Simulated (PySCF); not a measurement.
# C₄H₇BS: core binding energies at several levels of theory, part 2 of 4

PySCF 2.14.0. Atoms count from 0. The steps go on from the part before.

**5. Core-electron binding energies: PBE0, X2C**

Job settings and geometry (Å):

```
{"job": {"kind": "xps", "xc": "PBE0"}, "charge": 0, "multiplicity": 1}
B     -1.158443    -0.885636     0.395111
C     -0.574908     0.139818    -0.635452
C      0.605281    -0.791547    -0.466032
C      1.473979    -0.364184     0.486668
S      1.174895     1.219957     1.116623
C     -0.148199     1.513372    -0.131828
H     -1.113235    -0.652382     1.579172
H     -1.664929    -1.906725    -0.009495
H     -0.994058     0.148901    -1.649119
H      0.733993    -1.727489    -1.010115
H      2.336815    -0.924016     0.855516
H     -0.962594     2.061282     0.361962
H      0.276303     2.147851    -0.927047
```

With the program's defaults for keys left out, this is: delta-SCF UKS PBE0, pcX-2 on the ionised atom, pcseg-1 elsewhere, spin-free X2C.

The program printed:

```text
ground state, core basis on atom 0 (B), 154 functions
  cycle   1  E = -580.23630212  |g| = 2.85e-01
  cycle   2  E = -580.21681168  |g| = 4.00e-01
  cycle   3  E = -580.26196552  |g| = 8.32e-02
  cycle   4  E = -580.26373869  |g| = 3.01e-02
  cycle   5  E = -580.26397989  |g| = 5.58e-03
  cycle   6  E = -580.26398663  |g| = 1.64e-03
  cycle   7  E = -580.26398845  |g| = 3.08e-04
  E(ground) = -580.26401526 Eh
hole in B 1s of atom 0
  cycle   1  E = -572.68620675  |g| = 1.17e+00
  cycle   2  E = -571.52793561  |g| = 1.71e+00
  cycle   3  E = -572.97368656  |g| = 4.52e-01
  cycle   4  E = -573.08104372  |g| = 2.51e-01
  cycle   5  E = -573.12338106  |g| = 7.68e-02
  cycle   6  E = -573.12631303  |g| = 3.33e-02
  cycle   7  E = -573.12704848  |g| = 1.27e-02
  cycle   8  E = -573.12726153  |g| = 7.14e-03
  cycle   9  E = -573.12739032  |g| = 4.72e-03
  cycle  10  E = -573.12759870  |g| = 2.92e-03
  cycle  11  E = -573.12764380  |g| = 1.28e-03
  cycle  12  E = -573.12764563  |g| = 6.00e-04
  cycle  13  E = -573.12764644  |g| = 1.88e-04
  E(ion) = -573.12760985 Eh   <S^2> = 0.8881   hole on atom = 1.000   binding energy = 194.191 eV
ground state, core basis on atom 1 (C), 154 functions
  cycle   1  E = -580.27172836  |g| = 5.89e-02
  cycle   2  E = -580.27168794  |g| = 1.96e-02
  cycle   3  E = -580.27164506  |g| = 2.29e-02
  cycle   4  E = -580.27178264  |g| = 3.70e-03
  cycle   5  E = -580.27178694  |g| = 3.20e-04
  E(ground) = -580.27176747 Eh
hole in C 1s of atom 1
  cycle   1  E = -569.04274949  |g| = 1.53e+00
  cycle   2  E = -568.40744505  |g| = 1.80e+00
  cycle   3  E = -569.55454853  |g| = 3.34e-01
  cycle   4  E = -569.58753987  |g| = 1.99e-01
  cycle   5  E = -569.61045678  |g| = 3.79e-02
  cycle   6  E = -569.61110494  |g| = 8.27e-03
  cycle   7  E = -569.61114376  |g| = 2.55e-03
  cycle   8  E = -569.61114893  |g| = 9.49e-04
  cycle   9  E = -569.61115193  |g| = 5.76e-04
  cycle  10  E = -569.61115124  |g| = 1.97e-04
  E(ion) = -569.61112629 Eh   <S^2> = 0.7631   hole on atom = 1.000   binding energy = 290.091 eV
ground state, core basis on atom 2 (C), 154 functions
  cycle   1  E = -580.27319856  |g| = 6.00e-02
  cycle   2  E = -580.27313705  |g| = 2.41e-02
  cycle   3  E = -580.27313715  |g| = 2.37e-02
  cycle   4  E = -580.27328245  |g| = 2.49e-03
  cycle   5  E = -580.27328282  |g| = 3.68e-04
  E(ground) = -580.27325661 Eh
hole in C 1s of atom 2
  cycle   1  E = -569.02311053  |g| = 1.53e+00
  cycle   2  E = -567.98801584  |g| = 2.02e+00
  cycle   3  E = -569.48807002  |g| = 4.49e-01
  cycle   4  E = -569.53395341  |g| = 3.45e-01
  cycle   5  E = -569.60571001  |g| = 6.85e-02
  cycle   6  E = -569.60767817  |g| = 1.86e-02
  cycle   7  E = -569.60788737  |g| = 5.99e-03
  cycle   8  E = -569.60791776  |g| = 2.29e-03
  cycle   9  E = -569.60792360  |g| = 1.38e-03
  cycle  10  E = -569.60792829  |g| = 5.24e-04
  cycle  11  E = -569.60792940  |g| = 2.41e-04
  E(ion) = -569.60779834 Eh   <S^2> = 0.7753   hole on atom = 1.000   binding energy = 290.222 eV
ground state, core basis on atom 3 (C), 154 functions
  cycle   1  E = -580.27299649  |g| = 6.19e-02
  cycle   2  E = -580.27270476  |g| = 4.12e-02
  cycle   3  E = -580.27281933  |g| = 3.49e-02
  cycle   4  E = -580.27314230  |g| = 2.85e-03
  cycle   5  E = -580.27314593  |g| = 4.68e-04
  E(ground) = -580.27316897 Eh
hole in C 1s of atom 3
  cycle   1  E = -568.98848338  |g| = 1.53e+00
  cycle   2  E = -567.95817517  |g| = 2.03e+00
  cycle   3  E = -569.47933722  |g| = 4.33e-01
  cycle   4  E = -569.53188626  |g| = 2.82e-01
  cycle   5  E = -569.57432077  |g| = 8.95e-02
  cycle   6  E = -569.57885322  |g| = 2.99e-02
  cycle   7  E = -569.57941292  |g| = 7.46e-03
  cycle   8  E = -569.57955398  |g| = 4.69e-03
  cycle   9  E = -569.57966362  |g| = 3.60e-03
  cycle  10  E = -569.57978849  |g| = 2.26e-03
  cycle  11  E = -569.57981953  |g| = 1.13e-03
  cycle  12  E = -569.57982337  |g| = 4.43e-04
  E(ion) = -569.57973287 Eh   <S^2> = 0.8412   hole on atom = 1.000   binding energy = 290.983 eV
ground state, core basis on atom 4 (S), 165 functions
  cycle   1  E = -580.40844670  |g| = 2.78e-01
  cycle   2  E = -580.40848689  |g| = 3.75e-02
  cycle   3  E = -580.40835840  |g| = 3.72e-02
  cycle   4  E = -580.40866177  |g| = 8.70e-03
  cycle   5  E = -580.40868283  |g| = 1.62e-03
  cycle   6  E = -580.40868319  |g| = 4.47e-04
  E(ground) = -580.40891346 Eh
hole in S 1s of atom 4
  cycle   1  E = -488.25359965  |g| = 5.13e+00
  cycle   2  E = -488.36664937  |g| = 2.22e+00
  cycle   3  E = -488.58362728  |g| = 1.22e+00
  cycle   4  E = -489.36129703  |g| = 4.17e-01
  cycle   5  E = -489.44362151  |g| = 2.09e-01
  cycle   6  E = -489.46375086  |g| = 5.16e-02
  cycle   7  E = -489.46481845  |g| = 2.47e-02
  cycle   8  E = -489.46514044  |g| = 2.14e-03
  cycle   9  E = -489.46514252  |g| = 8.66e-04
  cycle  10  E = -489.46514352  |g| = 2.93e-04
  E(ion) = -489.46529307 Eh   <S^2> = 0.7517   hole on atom = 1.000   binding energy = 2474.702 eV
hole in S 2p of atom 4
  cycle   1  E = -573.74483519  |g| = 1.52e+00
  cycle   2  E = -573.56369384  |g| = 1.31e+00
  cycle   3  E = -574.07388821  |g| = 4.25e-01
  cycle   4  E = -574.16235592  |g| = 2.01e-01
  cycle   5  E = -574.18179766  |g| = 6.22e-02
  cycle   6  E = -574.18362756  |g| = 1.77e-02
  cycle   7  E = -574.18379442  |g| = 1.94e-03
  cycle   8  E = -574.18379683  |g| = 7.80e-04
  cycle   9  E = -574.18379691  |g| = 3.10e-04
  E(ion) = -574.18393233 Eh   <S^2> = 0.7525   hole on atom = 1.001   binding energy = 169.390 eV
  2p3/2 = 169.090 eV   2p1/2 = 170.317 eV
ground state, core basis on atom 5 (C), 154 functions
  cycle   1  E = -580.27183870  |g| = 5.88e-02
  cycle   2  E = -580.27176828  |g| = 2.33e-02
  cycle   3  E = -580.27170519  |g| = 2.75e-02
  cycle   4  E = -580.27191038  |g| = 3.68e-03
  cycle   5  E = -580.27191276  |g| = 3.89e-04
  E(ground) = -580.27184694 Eh
hole in C 1s of atom 5
  cycle   1  E = -569.00577996  |g| = 1.52e+00
  cycle   2  E = -568.28904895  |g| = 1.85e+00
  cycle   3  E = -569.52510677  |g| = 3.27e-01
  cycle   4  E = -569.56478513  |g| = 1.41e-01
  cycle   5  E = -569.57426106  |g| = 6.56e-02
  cycle   6  E = -569.57651748  |g| = 1.06e-02
  cycle   7  E = -569.57657893  |g| = 4.15e-03
  cycle   8  E = -569.57659207  |g| = 1.88e-03
  cycle   9  E = -569.57659537  |g| = 8.88e-04
  cycle  10  E = -569.57659650  |g| = 3.62e-04
  E(ion) = -569.57661810 Eh   <S^2> = 0.7676   hole on atom = 1.000   binding energy = 291.032 eV
```

Run time: 68 s. Hardware: 1 thread of Arm Neoverse V2, shared host; peak memory 0.65 GiB.

The holes in one table. −ε is the ground-state orbital energy:

```tsv
hole	stands for	environment	ΔSCF (eV; 2p as the shell's mean)	−ε (eV)	⟨S²⟩
B1s on B0	B0	boron bonded to C, 2 H	194.19 (doubtful)	184.1	0.888
C1s on C1	C1	allylic sp3 CH bonded to B	290.09	278.6	0.763
C1s on C2	C2	alkene CH	290.22	279.2	0.775
C1s on C3	C3	alkene CH	290.98	280.1	0.841
S1s on S4	S4	sulfide sulfur	2474.70	2430.4	0.752
S2p on S4	S4	sulfide sulfur	169.50	162.0	0.753
C1s on C5	C5	sp3 CH2 bonded to S	291.03	279.6	0.768
```

Doubtful: the ion did not converge, its hole moved, or its ⟨S²⟩ is well above 0.75.

With the spin-orbit splitting: S4 2p3/2 169.09, 2p1/2 170.32 eV. The table gives each 2p level as the mean over the whole 2p shell (two parts 2p3/2, one part 2p1/2), which differs a little from the single hole in the log.

**6. Core holes by ΔSCF: PBE, X2C**

Settings changed since step 5:

```diff
@@ -1,2 +1,2 @@
-{"job": {"kind": "xps", "xc": "PBE0"}, "charge": 0, "multiplicity": 1}
+{"job": {"kind": "xps", "xc": "PBE"}, "charge": 0, "multiplicity": 1}
 B     -1.158443    -0.885636     0.395111
```

Method: delta-SCF UKS PBE, pcX-2 on the ionised atom, pcseg-1 elsewhere, spin-free X2C.

The program printed:

```text
ground state, core basis on atom 0 (B), 154 functions
  cycle   1  E = -580.15145835  |g| = 4.24e-01
  cycle   2  E = -579.96248663  |g| = 8.80e-01
  cycle   3  E = -580.19602790  |g| = 2.14e-01
  cycle   4  E = -580.20973349  |g| = 6.11e-02
  cycle   5  E = -580.21060354  |g| = 2.17e-02
  cycle   6  E = -580.21071910  |g| = 9.11e-03
  cycle   7  E = -580.21074070  |g| = 2.48e-03
  cycle   8  E = -580.21074153  |g| = 5.65e-04
  cycle   9  E = -580.21074258  |g| = 1.86e-04
  E(ground) = -580.21079800 Eh
hole in B 1s of atom 0
  cycle   1  E = -572.64557761  |g| = 1.18e+00
  cycle   2  E = -570.79252373  |g| = 2.05e+00
  cycle   3  E = -572.86641057  |g| = 5.43e-01
  cycle   4  E = -572.84487372  |g| = 5.56e-01
  cycle   5  E = -573.06607955  |g| = 2.02e-01
  cycle   6  E = -573.08240965  |g| = 1.19e-01
  cycle   7  E = -573.09067601  |g| = 2.91e-02
  cycle   8  E = -573.09113132  |g| = 1.13e-02
  cycle   9  E = -573.09121930  |g| = 3.63e-03
  cycle  10  E = -573.09123865  |g| = 2.03e-03
  cycle  11  E = -573.09124724  |g| = 1.24e-03
  cycle  12  E = -573.09124782  |g| = 5.63e-04
  cycle  13  E = -573.09124786  |g| = 1.54e-04
  E(ion) = -573.09122152 Eh   <S^2> = 0.8334   hole on atom = 1.000   binding energy = 193.734 eV
ground state, core basis on atom 1 (C), 154 functions
  cycle   1  E = -580.21750182  |g| = 7.38e-02
  cycle   2  E = -580.21720239  |g| = 3.72e-02
  cycle   3  E = -580.21654982  |g| = 5.84e-02
  cycle   4  E = -580.21753496  |g| = 1.47e-02
  cycle   5  E = -580.21759727  |g| = 1.24e-03
  cycle   6  E = -580.21759838  |g| = 4.23e-04
  E(ground) = -580.21758145 Eh
hole in C 1s of atom 1
  cycle   1  E = -569.00050928  |g| = 1.54e+00
  cycle   2  E = -567.47988879  |g| = 2.33e+00
  cycle   3  E = -569.40752059  |g| = 5.25e-01
  cycle   4  E = -569.40908212  |g| = 4.90e-01
  cycle   5  E = -569.56620581  |g| = 9.28e-02
  cycle   6  E = -569.56787775  |g| = 6.83e-02
  cycle   7  E = -569.57057421  |g| = 1.15e-02
  cycle   8  E = -569.57063764  |g| = 4.13e-03
  cycle   9  E = -569.57064975  |g| = 8.89e-04
  cycle  10  E = -569.57065081  |g| = 2.51e-04
  E(ion) = -569.57062507 Eh   <S^2> = 0.7606   hole on atom = 1.000   binding energy = 289.718 eV
ground state, core basis on atom 2 (C), 154 functions
  cycle   1  E = -580.21897378  |g| = 7.42e-02
  cycle   2  E = -580.21863879  |g| = 4.08e-02
  cycle   3  E = -580.21819802  |g| = 5.57e-02
  cycle   4  E = -580.21903212  |g| = 1.19e-02
  cycle   5  E = -580.21907952  |g| = 2.13e-03
  cycle   6  E = -580.21908010  |g| = 5.50e-04
  cycle   7  E = -580.21907875  |g| = 1.41e-04
  E(ground) = -580.21906040 Eh
hole in C 1s of atom 2
  cycle   1  E = -568.98230656  |g| = 1.54e+00
  cycle   2  E = -566.93036809  |g| = 2.51e+00
  cycle   3  E = -569.31294780  |g| = 6.29e-01
  cycle   4  E = -569.18959302  |g| = 7.69e-01
  cycle   5  E = -569.56316516  |g| = 9.04e-02
  cycle   6  E = -569.56688855  |g| = 3.52e-02
  cycle   7  E = -569.56740922  |g| = 1.33e-02
  cycle   8  E = -569.56750917  |g| = 2.95e-03
  cycle   9  E = -569.56751379  |g| = 8.14e-04
  cycle  10  E = -569.56751511  |g| = 2.85e-04
  E(ion) = -569.56736196 Eh   <S^2> = 0.7680   hole on atom = 1.000   binding energy = 289.847 eV
ground state, core basis on atom 3 (C), 154 functions
  cycle   1  E = -580.21874592  |g| = 7.65e-02
  cycle   2  E = -580.21755075  |g| = 7.11e-02
  cycle   3  E = -580.21739573  |g| = 7.29e-02
  cycle   4  E = -580.21889964  |g| = 1.16e-02
  cycle   5  E = -580.21894746  |g| = 1.88e-03
  cycle   6  E = -580.21894849  |g| = 6.56e-04
  cycle   7  E = -580.21894774  |g| = 1.50e-04
  E(ground) = -580.21900028 Eh
hole in C 1s of atom 3
  cycle   1  E = -568.95198444  |g| = 1.54e+00
  cycle   2  E = -566.83869502  |g| = 2.54e+00
  cycle   3  E = -569.32982457  |g| = 6.05e-01
  cycle   4  E = -569.27470039  |g| = 6.37e-01
  cycle   5  E = -569.47643250  |g| = 2.99e-01
  cycle   6  E = -569.52143932  |g| = 1.74e-01
  cycle   7  E = -569.54098583  |g| = 4.72e-02
  cycle   8  E = -569.54197637  |g| = 1.34e-02
  cycle   9  E = -569.54208950  |g| = 4.11e-03
  cycle  10  E = -569.54210567  |g| = 1.61e-03
  cycle  11  E = -569.54211007  |g| = 1.01e-03
  cycle  12  E = -569.54211236  |g| = 6.46e-04
  cycle  13  E = -569.54211290  |g| = 1.57e-04
  E(ion) = -569.54202407 Eh   <S^2> = 0.7867   hole on atom = 1.000   binding energy = 290.535 eV
ground state, core basis on atom 4 (S), 165 functions
  cycle   1  E = -580.35566699  |g| = 3.55e-01
  cycle   2  E = -580.35558691  |g| = 5.59e-02
  cycle   3  E = -580.35479986  |g| = 6.97e-02
  cycle   4  E = -580.35584278  |g| = 2.26e-02
  cycle   5  E = -580.35599532  |g| = 5.32e-03
  cycle   6  E = -580.35600263  |g| = 1.76e-03
  cycle   7  E = -580.35600484  |g| = 5.52e-04
  cycle   8  E = -580.35600357  |g| = 1.33e-04
  E(ground) = -580.35628722 Eh
hole in S 1s of atom 4
  cycle   1  E = -488.24043270  |g| = 5.18e+00
  cycle   2  E = -485.60898961  |g| = 3.11e+00
  cycle   3  E = -472.15144563  |g| = 3.78e+00
  cycle   4  E = -489.39253371  |g| = 3.45e-01
  cycle   5  E = -489.34110461  |g| = 4.84e-01
  cycle   6  E = -489.45713763  |g| = 8.50e-02
  cycle   7  E = -489.46050078  |g| = 3.40e-02
  cycle   8  E = -489.46107891  |g| = 1.09e-02
  cycle   9  E = -489.46113845  |g| = 3.97e-03
  cycle  10  E = -489.46114716  |g| = 8.18e-04
  cycle  11  E = -489.46114630  |g| = 2.71e-04
  E(ion) = -489.46133361 Eh   <S^2> = 0.7512   hole on atom = 1.000   binding energy = 2473.378 eV
hole in S 2p of atom 4
  cycle   1  E = -573.70298685  |g| = 1.54e+00
  cycle   2  E = -571.00053669  |g| = 2.24e+00
  cycle   3  E = -573.18412318  |g| = 1.12e+00
  cycle   4  E = -574.11311445  |g| = 2.38e-01
  cycle   5  E = -574.10075768  |g| = 2.83e-01
  cycle   6  E = -574.14285573  |g| = 6.90e-02
  cycle   7  E = -574.14542615  |g| = 1.51e-02
  cycle   8  E = -574.14553439  |g| = 6.91e-03
  cycle   9  E = -574.14555843  |g| = 1.74e-03
  cycle  10  E = -574.14555999  |g| = 4.80e-04
  E(ion) = -574.14572537 Eh   <S^2> = 0.7515   hole on atom = 1.001   binding energy = 168.998 eV
  2p3/2 = 168.716 eV   2p1/2 = 169.957 eV
ground state, core basis on atom 5 (C), 154 functions
  cycle   1  E = -580.21776320  |g| = 7.29e-02
  cycle   2  E = -580.21751944  |g| = 3.50e-02
  cycle   3  E = -580.21706185  |g| = 5.31e-02
  cycle   4  E = -580.21781007  |g| = 1.08e-02
  cycle   5  E = -580.21784835  |g| = 1.51e-03
  cycle   6  E = -580.21784965  |g| = 5.75e-04
  cycle   7  E = -580.21784890  |g| = 9.55e-05
  E(ground) = -580.21776586 Eh
hole in C 1s of atom 5
  cycle   1  E = -568.96555220  |g| = 1.53e+00
  cycle   2  E = -567.18993489  |g| = 2.42e+00
  cycle   3  E = -569.41888001  |g| = 4.59e-01
  cycle   4  E = -569.45916304  |g| = 3.46e-01
  cycle   5  E = -569.52573608  |g| = 1.42e-01
  cycle   6  E = -569.53497883  |g| = 6.05e-02
  cycle   7  E = -569.53676794  |g| = 2.22e-02
  cycle   8  E = -569.53704130  |g| = 5.81e-03
  cycle   9  E = -569.53706178  |g| = 1.44e-03
  cycle  10  E = -569.53706292  |g| = 4.13e-04
  E(ion) = -569.53710275 Eh   <S^2> = 0.7637   hole on atom = 1.000   binding energy = 290.636 eV
```

Run time: 36 s. Hardware: 1 thread of Arm Neoverse V2, shared host; peak memory 0.59 GiB.

Binding energies by hole, beside the orbital energy of the ground state; the difference holds orbital relaxation and, for a density functional, its self-interaction error:

```tsv
hole	stands for	environment	ΔSCF (eV; 2p as the shell's mean)	−ε (eV)	⟨S²⟩
B1s on B0	B0	boron bonded to C, 2 H	193.73	176.5	0.833
C1s on C1	C1	allylic sp3 CH bonded to B	289.72	269.4	0.761
C1s on C2	C2	alkene CH	289.85	269.9	0.768
C1s on C3	C3	alkene CH	290.54	270.7	0.787
S1s on S4	S4	sulfide sulfur	2473.38	2403.6	0.751
S2p on S4	S4	sulfide sulfur	169.13	155.4	0.752
C1s on C5	C5	sp3 CH2 bonded to S	290.64	270.3	0.764
```

With the spin-orbit splitting: S4 2p3/2 168.72, 2p1/2 169.96 eV. The table gives each 2p level as the mean over the whole 2p shell (two parts 2p3/2, one part 2p1/2), which differs a little from the single hole in the log.

(Continued in part 3 of 4.)
